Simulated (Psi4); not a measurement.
# B3LYP/6-31G(d) (spherical functions) run of C3H10Si (trimethylsilane)

What is the energy change on altering one bond length of C3H10Si (trimethylsilane) at B3LYP/6-31G* (spherical functions)? 

Program for the calculation: Psi4 1.11.

1 further run of the same task is left out (set aside as unsound or not needed).

## Step 1: The molecule

The species is C3H10Si (14 atoms), meant as a singlet with charge 0. As SMILES, `C[SiH](C)C`. The coordinates come from a PBE0-D4/def2-TZVP relaxation.

Bond lengths: C1–Si2 1.874 Å, Si2–C3 1.874 Å, Si2–C4 1.874 Å, C1–H5 1.093 Å, C1–H6 1.093 Å, C1–H7 1.094 Å, Si2–H8 1.494 Å, C3–H9 1.094 Å, C3–H10 1.093 Å, C3–H11 1.093 Å, C4–H12 1.093 Å, C4–H13 1.094 Å, C4–H14 1.093 Å. Some angles: C1–Si2–C3 110.3°, C1–Si2–C4 110.3°, C3–Si2–C4 110.3°, C1–Si2–H8 108.6°, C3–Si2–H8 108.6°, C4–Si2–H8 108.6°, Si2–C1–H5 111.2°, Si2–C1–H6 111.1°, Si2–C1–H7 110.9°, Si2–C3–H9 110.9°.

## Step 2: The energy at B3LYP/6-31G(d) (spherical functions)

File input.dat:

```
memory 1600 MB

molecule {
  0 1
  C
  Si 1 1.873599
  C 2 1.873551 1 110.33611
  C 2 1.873518 3 110.34071 1 122.18788
  H 1 1.092867 2 111.15067 4 58.89097
  H 1 1.092912 5 107.82447 2 -122.0578
  H 1 1.093627 5 107.83938 6 -116.20878
  H 2 1.494378 4 108.59178 1 118.90162
  H 3 1.093587 2 110.88281 8 179.99727
  H 3 1.092916 9 107.84062 2 121.89132
  H 3 1.092849 10 107.82801 9 -116.21731
  H 4 1.092841 2 111.15351 8 60.07465
  H 4 1.093655 12 107.84533 2 -121.73572
  H 4 1.092895 12 107.8272 13 -116.20474
  symmetry c1
}

set globals {
  puream               true
  e_convergence        1e-09
  d_convergence        1e-08
  scf_type             pk
  dft_radial_points    99
  dft_spherical_points 590
}

e, wfn = energy("b3lyp/6-31G*", return_wfn=True)
oeprop(wfn, "QUADRUPOLE", "WIBERG_LOWDIN_INDICES", "MULLIKEN_CHARGES", title="B3LYP")
```

The run is started by

```sh
$ psi4 input.dat output.dat -n 1
```

output.dat:

```text
[...]
  Running in c1 symmetry.
[...]
  Nuclear repulsion =  175.332639497885310
[...]
  Multiplicity = 1
[...]
  Nalpha       = 21
  Nbeta        = 21
[...]
    Number of basis functions: 80
[...]
   @RKS iter   1:  -409.33132911498643   -2.66884e-01   1.25169e-02 DIIS/ADIIS
[...]
   @RKS iter  11:  -409.86042700708305   -1.13687e-13   5.84766e-10 DIIS
[...]
    Orbital Energies [Eh]
    ---------------------
    Doubly Occupied:
       1A    -66.095165     2A    -10.149062     3A    -10.149058
       4A    -10.149039     5A     -5.254134     6A     -3.612533
       7A     -3.611871     8A     -3.611871     9A     -0.710653
      10A     -0.675556    11A     -0.675544    12A     -0.471115
      13A     -0.415559    14A     -0.405102    15A     -0.405087
      16A     -0.388577    17A     -0.388562    18A     -0.379003
      19A     -0.304476    20A     -0.297647    21A     -0.297629
[...]
  @RKS Final Energy:  -409.86042700708305
   => Energetics <=
    Nuclear Repulsion Energy =            175.3326394978853102
    One-Electron Energy =                -909.7794207500571702
    Two-Electron Energy =                 357.7222062469735988
    DFT Exchange-Correlation Energy =     -33.1358520018848068
    Empirical Dispersion Energy =           0.0000000000000000
    VV10 Nonlocal Energy =                  0.0000000000000000
    Total Energy =                       -409.8604270070830466
[...]
 Multipole Moments:
 ------------------------------------------------------------------------------------
     Multipole            Electronic (a.u.)      Nuclear  (a.u.)        Total (a.u.)
 ------------------------------------------------------------------------------------
 L = 1.  Multiply by 2.5417464519 to convert [e a0] to [Debye]
 Dipole X            :          0.9011869           -1.1083672           -0.2071803
 Dipole Y            :          0.4975900           -0.6119285           -0.1143385
 Dipole Z            :          0.3464812           -0.4258737           -0.0793925
 Magnitude           :                                                    0.2495999
 L = 2.  Multiply by 1.3450342976 to convert [e a0^2] to [Debye ang]
 Quadrupole XX       :       -112.7495405           86.2041655          -26.5453750
 Quadrupole XY       :         54.0034660          -54.3802323           -0.3767663
[...]
  Mulliken Charges: (a.u.)
   Center  Symbol    Alpha    Beta     Spin     Total
       1     C     3.32806  3.32806  0.00000 -0.65612
       2    SI     6.69137  6.69137  0.00000  0.61726
       3     C     3.32806  3.32806  0.00000 -0.65613
       4     C     3.32806  3.32806  0.00000 -0.65612
       5     H     0.41867  0.41867  0.00000  0.16267
       6     H     0.41867  0.41867  0.00000  0.16266
       7     H     0.42084  0.42084  0.00000  0.15831
       8     H     0.54994  0.54994  0.00000 -0.09988
       9     H     0.42083  0.42083  0.00000  0.15833
      10     H     0.41867  0.41867  0.00000  0.16266
      11     H     0.41866  0.41866  0.00000  0.16268
[...]
```

It took 18 s on 1 thread of Intel Xeon 6975P-C (Granite Rapids), shared host; peak memory 1.1 GiB.

## Step 3: The distorted shape: energy and gradient at B3LYP/6-31G(d) (spherical functions)

File c3h10si.xyz:

```xyz
14
C3H10Si
C     -1.049487     1.247157    -1.246466
Si    -0.338800    -0.014600     0.348900
C      1.239400     0.684100     1.077800
C     -0.051300    -1.756700    -0.277600
H     -1.980787     0.861757    -1.668966
H     -1.238587     2.263257    -0.891166
H     -0.314287     1.305857    -2.053966
H     -1.379500    -0.059300     1.420400
H      2.029000     0.733500     0.322800
H      1.601800     0.063500     1.901200
H      1.081800     1.694100     1.464300
H     -0.968800    -2.184000    -0.689800
H      0.706900    -1.767300    -1.065700
H      0.291900    -2.413100     0.526000
```

File c3h10si.py:

```python
import psi4

psi4.set_memory('1600 MB')
psi4.set_num_threads(1)
psi4.core.set_output_file('c3h10si.out', False)

with open('c3h10si.xyz') as f:
    atoms = ''.join(f.readlines()[2:])
geom = psi4.geometry('0 1\n' + atoms + 'symmetry c1\nno_reorient\nno_com')

psi4.set_options({
    'basis': '6-31G*',
    'puream': True,
    'e_convergence': 1e-09,
    'd_convergence': 1e-08,
    'scf_type': 'pk',
    'dft_radial_points': 99,
    'dft_spherical_points': 590,
})

energy_value, wavefunction = psi4.gradient("b3lyp", molecule=geom, return_wfn=True)
psi4.oeprop(wavefunction, "MULLIKEN_CHARGES", "DIPOLE", "MAYER_INDICES", title="B3LYP")
print('gradient / Eh bohr^-1')
print(energy_value.np.round(6))
print(f'energy = {wavefunction.energy():.10f} Eh')
```

The run is started by

```sh
$ python c3h10si.py
```

c3h10si.out:

```text
[...]
  Running in c1 symmetry.
[...]
  Nuclear repulsion =  169.593818874540688
[...]
  Multiplicity = 1
[...]
  Nalpha       = 21
  Nbeta        = 21
[...]
    Number of basis functions: 80
[...]
   @RKS iter   1:  -409.33816190255499   -4.48407e-01   1.22549e-02 DIIS/ADIIS
[...]
   @RKS iter  10:  -409.84558234876238   -2.42153e-11   7.20953e-09 DIIS
[...]
  @RKS Final Energy:  -409.84558234876238
   => Energetics <=
    Nuclear Repulsion Energy =            169.5938188745406876
    One-Electron Energy =                -898.1966712925433285
    Two-Electron Energy =                 351.8360759943773246
    DFT Exchange-Correlation Energy =     -33.0788059251370754
    Empirical Dispersion Energy =           0.0000000000000000
    VV10 Nonlocal Energy =                  0.0000000000000000
    Total Energy =                       -409.8455823487623775
[...]
  -Total Gradient:
     Atom            X                  Y                   Z
    ------   -----------------  -----------------  -----------------
       1       -0.014153860658     0.025026612142    -0.031622367238
       2        0.020817859405    -0.029857562361     0.033927389682
       3       -0.002211720469    -0.003383558230     0.000475052579
       4        0.000608722766     0.002024857139     0.003529981551
       5        0.001090854705     0.003150813321    -0.001715653347
       6       -0.000770347466    -0.000318813681    -0.003640559921
       7       -0.002844659888     0.001961005348    -0.000835511384
       8        0.000992642308    -0.001199777384     0.001211637369
       9       -0.001862889677    -0.000461655538     0.000865930837
      10       -0.000639848597     0.001560298510    -0.001858649247
      11       -0.000433358983    -0.001984702552    -0.000862429081
      12        0.001369490676     0.001404463025     0.001019425598
[...]
 Multipole Moments:
 ------------------------------------------------------------------------------------
     Multipole            Electronic (a.u.)      Nuclear  (a.u.)        Total (a.u.)
 ------------------------------------------------------------------------------------
 L = 1.  Multiply by 2.5417464519 to convert [e a0] to [Debye]
 Dipole X            :          7.9706266           -7.7140189            0.2566077
 Dipole Y            :         -2.6519272            2.5345252           -0.1174019
 Dipole Z            :         -2.8149153            2.7818772           -0.0330381
 Magnitude           :                                                    0.2841166
[...]
```

On the terminal:

```text
gradient / Eh bohr^-1
[[-0.014154  0.025027 -0.031622]
 [ 0.020818 -0.029858  0.033927]
 [-0.002212 -0.003384  0.000475]
 [ 0.000609  0.002025  0.00353 ]
 [ 0.001091  0.003151 -0.001716]
 [-0.00077  -0.000319 -0.003641]
 [-0.002845  0.001961 -0.000836]
 [ 0.000993 -0.0012    0.001212]
 [-0.001863 -0.000462  0.000866]
 [-0.00064   0.00156  -0.001859]
 [-0.000433 -0.001985 -0.000862]
 [ 0.001369  0.001404  0.001019]
 [-0.001194  0.000755  0.001511]
 [-0.00077   0.001324 -0.002005]]
energy = -409.8455823488 Eh
```

Run time: 21 s. Hardware: 1 thread of Intel Xeon 6975P-C (Granite Rapids), shared host; peak memory 1.1 GiB.

## Step 4: What came out

At B3LYP/6-31G* (spherical functions):

| quantity | value |
| --- | --- |
| first shape: total energy | -409.86043 Eh |
| first shape: dipole moment | 0.63 D |
| first shape: HOMO energy | -8.10 eV |
| first shape: LUMO energy | 2.21 eV |
| first shape: HOMO–LUMO gap | 10.31 eV |
| distorted shape: total energy | -409.84558 Eh |
| distorted shape: dipole moment | 0.72 D |
| distorted shape: HOMO energy | -7.48 eV |
| distorted shape: LUMO energy | 1.75 eV |
| distorted shape: HOMO–LUMO gap | 9.23 eV |
| distorted shape: largest force on an atom | 2.559 eV/Å |
| energy change with the C1–Si2 bond stretched from 1.874 to 2.155 Å | 0.404 eV |

In words: With the C1–Si2 bond stretched from 1.874 to 2.155 Å the energy rises by 0.40 eV (9.3 kcal/mol). The first shape isn't relaxed at this level, so the change isn't measured from a minimum. Mulliken charges (first shape) run from -0.66 on C3 to +0.62 on Si2; they depend strongly on the basis. Mulliken charges (distorted shape) run from -0.66 on C3 to +0.63 on Si2.
